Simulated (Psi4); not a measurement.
# InNH3O (SMILES [NH2][In][OH]) at UCAM-B3LYP/def2-QZVP (density fitting, core potential, sweep point 5)

Aim: the vertical electron affinity of InNH3O at UCAM-B3LYP/def2-QZVP (density fitting, core potential, sweep point 5), from 2 runs. 

The results are computed with Psi4 1.11.

**1. The structure to begin with**

The species is InNH3O (6 atoms), meant as a doublet with charge 0. SMILES: `[NH2][In][OH]`. The shape is that of a PBE0-D4/def2-TZVP optimisation. This is one conformer, not always the lowest.

Bond lengths: N1–In2 2.069 Å, In2–O3 2.009 Å, N1–H4 1.014 Å, N1–H5 1.016 Å, O3–H6 0.960 Å. Angles: N1–In2–O3 111.2°, In2–N1–H4 113.5°, In2–N1–H5 111.0°, In2–O3–H6 114.3°, H4–N1–H5 107.4°.

**2. The energy at UCAM-B3LYP/def2-QZVP (density fitting, core potential, sweep point 5)**

Contents of input.inp:

```
memory 1600 mb

molecule m {
  0 2
  N     -0.980400    -0.217800    -1.044400
  In     0.940900    -0.096700    -0.287400
  O      0.933000    -0.108100     1.721700
  H     -1.045000     0.034400    -2.024100
  H     -1.612200     0.391600    -0.531900
  H      1.805600    -0.067200     2.120000
  symmetry c1
}

set {
  basis def2-QZVP
  reference uks
  puream true
  scf_type df
  dft_radial_points 99
  dft_spherical_points 590
  maxiter 150
}

energy_value, wavefunction = energy("cam-b3lyp", return_wfn=True)
print_variables()
```

On the command line:

```sh
$ psi4 -i input.inp -o input.out -n 1
```

input.out:

```text
[...]
    !!!  WARNING: ECP capability is in beta. Please check occupations closely.  !!!
[...]
  Running in c1 symmetry.
[...]
  Nuclear repulsion =  118.833842462071871
[...]
  Multiplicity = 2
[...]
  Nalpha       = 20
  Nbeta        = 19
[...]
    Number of basis functions: 286
[...]
   @DF-UKS iter   1:  -321.22975935003313   -9.97633e-01   4.61672e-03 DIIS/ADIIS
[...]
   @DF-UKS iter  11:  -321.91952898854470   -8.19804e-07   6.99646e-07 DIIS
[...]
   @S^2 Observed:                7.579094193E-01
[...]
    Orbital Energies [Eh]
    ---------------------
    Alpha Occupied:
       1A    -19.174269     2A    -14.373865     3A     -4.740026
       4A     -3.148232     5A     -3.142970     6A     -3.138356
       7A     -1.034301     8A     -0.920041     9A     -0.829776
      10A     -0.829621    11A     -0.826754    12A     -0.821250
      13A     -0.817589    14A     -0.538829    15A     -0.526755
      16A     -0.454672    17A     -0.402046    18A     -0.366242
      19A     -0.338433    20A     -0.269079
    Alpha Virtual:
      21A     -0.012402    22A      0.016480    23A      0.027797
      24A      0.061453    25A      0.073414    26A      0.109559
[...]
  @DF-UKS Final Energy:  -321.91952898854470
   => Energetics <=
    Nuclear Repulsion Energy =            118.8338424620718712
    One-Electron Energy =                -752.2415724366330778
    Two-Electron Energy =                 335.6836547165659681
    DFT Exchange-Correlation Energy =     -24.1954537305494348
    Empirical Dispersion Energy =           0.0000000000000000
    VV10 Nonlocal Energy =                  0.0000000000000000
    Total Energy =                       -321.9195289885446982
[...]
 Multipole Moments:
 ------------------------------------------------------------------------------------
     Multipole            Electronic (a.u.)      Nuclear  (a.u.)        Total (a.u.)
 ------------------------------------------------------------------------------------
 L = 1.  Multiply by 2.5417464519 to convert [e a0] to [Debye]
 Dipole X            :         17.7811691          -17.1659234            0.6152458
 Dipole Y            :          0.3717480            0.0618684            0.4336164
 Dipole Z            :        -10.9240150           10.2217408           -0.7022742
 Magnitude           :                                                    1.0294365
[...]
```

Run time: 73 s. Hardware: 1 thread of Intel Xeon Platinum 8488C (Sapphire Rapids), shared host; peak memory 1.4 GiB.

**3. The singlet anion at the same level**

Contents of calc.inp:

```
memory 1600 MB

molecule mol {
  -1 1
  N     -0.980400    -0.217800    -1.044400
  In     0.940900    -0.096700    -0.287400
  O      0.933000    -0.108100     1.721700
  H     -1.045000     0.034400    -2.024100
  H     -1.612200     0.391600    -0.531900
  H      1.805600    -0.067200     2.120000
  units angstrom
  symmetry c1
}

set {
  puream true
  scf_type df
  dft_radial_points 99
  dft_spherical_points 590
}

energy("cam-b3lyp/def2-QZVP")
```

On the command line:

```sh
$ psi4 calc.inp calc.out -n 1
```

calc.out:

```text
[...]
    !!!  WARNING: ECP capability is in beta. Please check occupations closely.  !!!
[...]
  Running in c1 symmetry.
[...]
  Nuclear repulsion =  118.833842462071871
[...]
  Multiplicity = 1
[...]
  Nalpha       = 20
  Nbeta        = 20
[...]
    Number of basis functions: 286
[...]
   @DF-RKS iter   1:  -321.11288110199581   -8.80755e-01   5.04074e-03 ADIIS/DIIS
[...]
   @DF-RKS iter  10:  -321.98015644657374   -4.14204e-07   8.30428e-07 DIIS
[...]
    Orbital Energies [Eh]
    ---------------------
    Doubly Occupied:
       1A    -18.963937     2A    -14.159654     3A     -4.497356
       4A     -2.905613     5A     -2.898930     6A     -2.897364
       7A     -0.826744     8A     -0.708919     9A     -0.588199
      10A     -0.586895    11A     -0.586232    12A     -0.580705
      13A     -0.579792    14A     -0.339077    15A     -0.321957
      16A     -0.240664    17A     -0.188892    18A     -0.165461
      19A     -0.132567    20A     -0.032737
[...]
  @DF-RKS Final Energy:  -321.98015644657374
   => Energetics <=
    Nuclear Repulsion Energy =            118.8338424620718712
    One-Electron Energy =                -760.8468188103819330
    Two-Electron Energy =                 344.3631099139143998
    DFT Exchange-Correlation Energy =     -24.3302900121780432
    Empirical Dispersion Energy =           0.0000000000000000
    VV10 Nonlocal Energy =                  0.0000000000000000
    Total Energy =                       -321.9801564465737442
[...]
 Multipole Moments:
 ------------------------------------------------------------------------------------
     Multipole            Electronic (a.u.)      Nuclear  (a.u.)        Total (a.u.)
 ------------------------------------------------------------------------------------
 L = 1.  Multiply by 2.5417464519 to convert [e a0] to [Debye]
 Dipole X            :         17.2708453          -17.1659234            0.1049220
 Dipole Y            :          0.3827170            0.0618684            0.4445854
 Dipole Z            :        -10.3601164           10.2217408           -0.1383756
 Magnitude           :                                                    0.4772972
[...]
```

It took 44 s on 1 thread of Intel Xeon Platinum 8488C (Sapphire Rapids), shared host; peak memory 1.4 GiB.

**4. Outcome**

Level: UCAM-B3LYP/def2-QZVP (density fitting, core potential, sweep point 5).

| quantity | value |
| --- | --- |
| doublet InNH3O: total energy | -321.91953 Eh |
| doublet InNH3O: dipole moment | 2.62 D |
| doublet InNH3O: HOMO energy (highest over α and β) | -7.32 eV |
| doublet InNH3O: LUMO energy (lowest over α and β) | -2.49 eV |
| doublet InNH3O: ⟨S²⟩ | 0.758 |
| singlet anion: total energy | -321.98016 Eh |
| singlet anion: HOMO energy | -0.89 eV |
| singlet anion: LUMO energy | 4.07 eV |
| singlet anion: HOMO–LUMO gap (to an unbound level, set by the basis) | 4.96 eV |
| vertical electron affinity (to the singlet anion) | 1.650 eV |

**Reading.** At fixed nuclei the extra electron is bound by 1.65 eV (159 kJ/mol).
